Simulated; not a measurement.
# In16P16F: the cost of one run

Method: DFT PBEsol, scalar-relativistic, plane waves, PAW.

2 further runs of the same task are left out: 1 that didn't finish, 1 set aside as unsound or not needed.

**1. Starting point**

The structure is hexagonal, space group P6_3mc (No. 186). Conventional cell: a = 4.149 Å, b = 4.149 Å, c = 6.811 Å, α = 90.00°, β = 90.00°, γ = 120.00°. In (site symmetry 3m) is surrounded by 4 P at 2.54 to 2.55 Å. Around P (site symmetry 3m) lie 4 In at 2.54 to 2.55 Å.

Coordinates:

```
In P
1.0
     4.14869    0.00000    0.00000
    -2.07434    3.59287    0.00000
     0.00000    0.00000    6.81099
In P
2 2
Direct
  0.66667 0.33333 0.50022
  0.33333 0.66667 0.00022
  0.66667 0.33333 0.87478
  0.33333 0.66667 0.37478
```

It goes back to an entry of the Materials Project, which need not be the stable form.

This cell was relaxed beforehand with the same method: volume 25.38 Å³/atom, gap on the mesh 0.63 eV.

**2. The defect cell, relaxed**

The supercell's rows are 2 0 0; -2 -2 0; 0 0 -2 in vectors of the relaxed cell. Atom 33 is the F that will move.

The input, input.yaml:

```yaml
crystal:
  lattice:
    - [8.2973709533, -1.0e-10, 0.0]
    - [-4.1486854767, -7.1857340302, 0.0]
    - [0.0, 0.0, -13.621972609]
  atoms:
    - { symbol: In, position: [0.1666666667, 0.3333333333, 0.249887777] }
    - { symbol: In, position: [0.1666666667, 0.3333333333, 0.749887777] }
    - { symbol: In, position: [0.6666666667, 0.3333333333, 0.249887777] }
    - { symbol: In, position: [0.6666666667, 0.3333333333, 0.749887777] }
    - { symbol: In, position: [0.1666666667, 0.8333333333, 0.249887777] }
    - { symbol: In, position: [0.1666666667, 0.8333333333, 0.749887777] }
    - { symbol: In, position: [0.6666666667, 0.8333333333, 0.249887777] }
    - { symbol: In, position: [0.6666666667, 0.8333333333, 0.749887777] }
    - { symbol: In, position: [0.8333333333, 0.1666666667, 0.499887777] }
    - { symbol: In, position: [0.8333333333, 0.1666666667, 0.999887777] }
    - { symbol: In, position: [0.3333333333, 0.1666666667, 0.499887777] }
    - { symbol: In, position: [0.3333333333, 0.1666666667, 0.999887777] }
    - { symbol: In, position: [0.8333333333, 0.6666666667, 0.499887777] }
    - { symbol: In, position: [0.8333333333, 0.6666666667, 0.999887777] }
    - { symbol: In, position: [0.3333333333, 0.6666666667, 0.499887777] }
    - { symbol: In, position: [0.3333333333, 0.6666666667, 0.999887777] }
    - { symbol: P, position: [0.1666666667, 0.3333333333, 0.062611723] }
    - { symbol: P, position: [0.1666666667, 0.3333333333, 0.562611723] }
    - { symbol: P, position: [0.6666666667, 0.3333333333, 0.062611723] }
    - { symbol: P, position: [0.6666666667, 0.3333333333, 0.562611723] }
    - { symbol: P, position: [0.1666666667, 0.8333333333, 0.062611723] }
    - { symbol: P, position: [0.1666666667, 0.8333333333, 0.562611723] }
    - { symbol: P, position: [0.6666666667, 0.8333333333, 0.062611723] }
    - { symbol: P, position: [0.6666666667, 0.8333333333, 0.562611723] }
    - { symbol: P, position: [0.8333333333, 0.1666666667, 0.312611723] }
    - { symbol: P, position: [0.8333333333, 0.1666666667, 0.812611723] }
    - { symbol: P, position: [0.3333333333, 0.1666666667, 0.312611723] }
    - { symbol: P, position: [0.3333333333, 0.1666666667, 0.812611723] }
    - { symbol: P, position: [0.8333333333, 0.6666666667, 0.312611723] }
    - { symbol: P, position: [0.8333333333, 0.6666666667, 0.812611723] }
    - { symbol: P, position: [0.3333333333, 0.6666666667, 0.312611723] }
    - { symbol: P, position: [0.3333333333, 0.6666666667, 0.812611723] }
    - { symbol: F, position: [-0.0076543702, 0.0091227312, 0.9121089616] }
total_charge: -1
basis:
  ecutwfc: 420
  xc_grid: 2
kpoints:
  mp_grid: { grid: [2, 2, 2], shift: [0.0, 0.0, 0.0] }
hamiltonian:
  xc: pbesol
scf:
  occupations: { method: gaussian, width: 0.02 }
output:
  forces: true
  stress: false
  eigenvalues: true
  write_density: true
  write_potential: true
  elf: true
  volumetric_format: npy
relax:
  adjacent_minimum: "off"
  f_tol: 0.02
  max_steps: 60
```

Run with:

```console
$ dft run input.yaml --threads 4 --pin off --max-ram 8192MiB --backend cpu --events-out ev --progress --plain --runs-dir out
```

**Question.** How long does this run take on 4 threads of Intel Xeon 6975P-C (Granite Rapids), shared host, and how much memory does it need?

About 85 s, with a peak of 3.4 GiB.
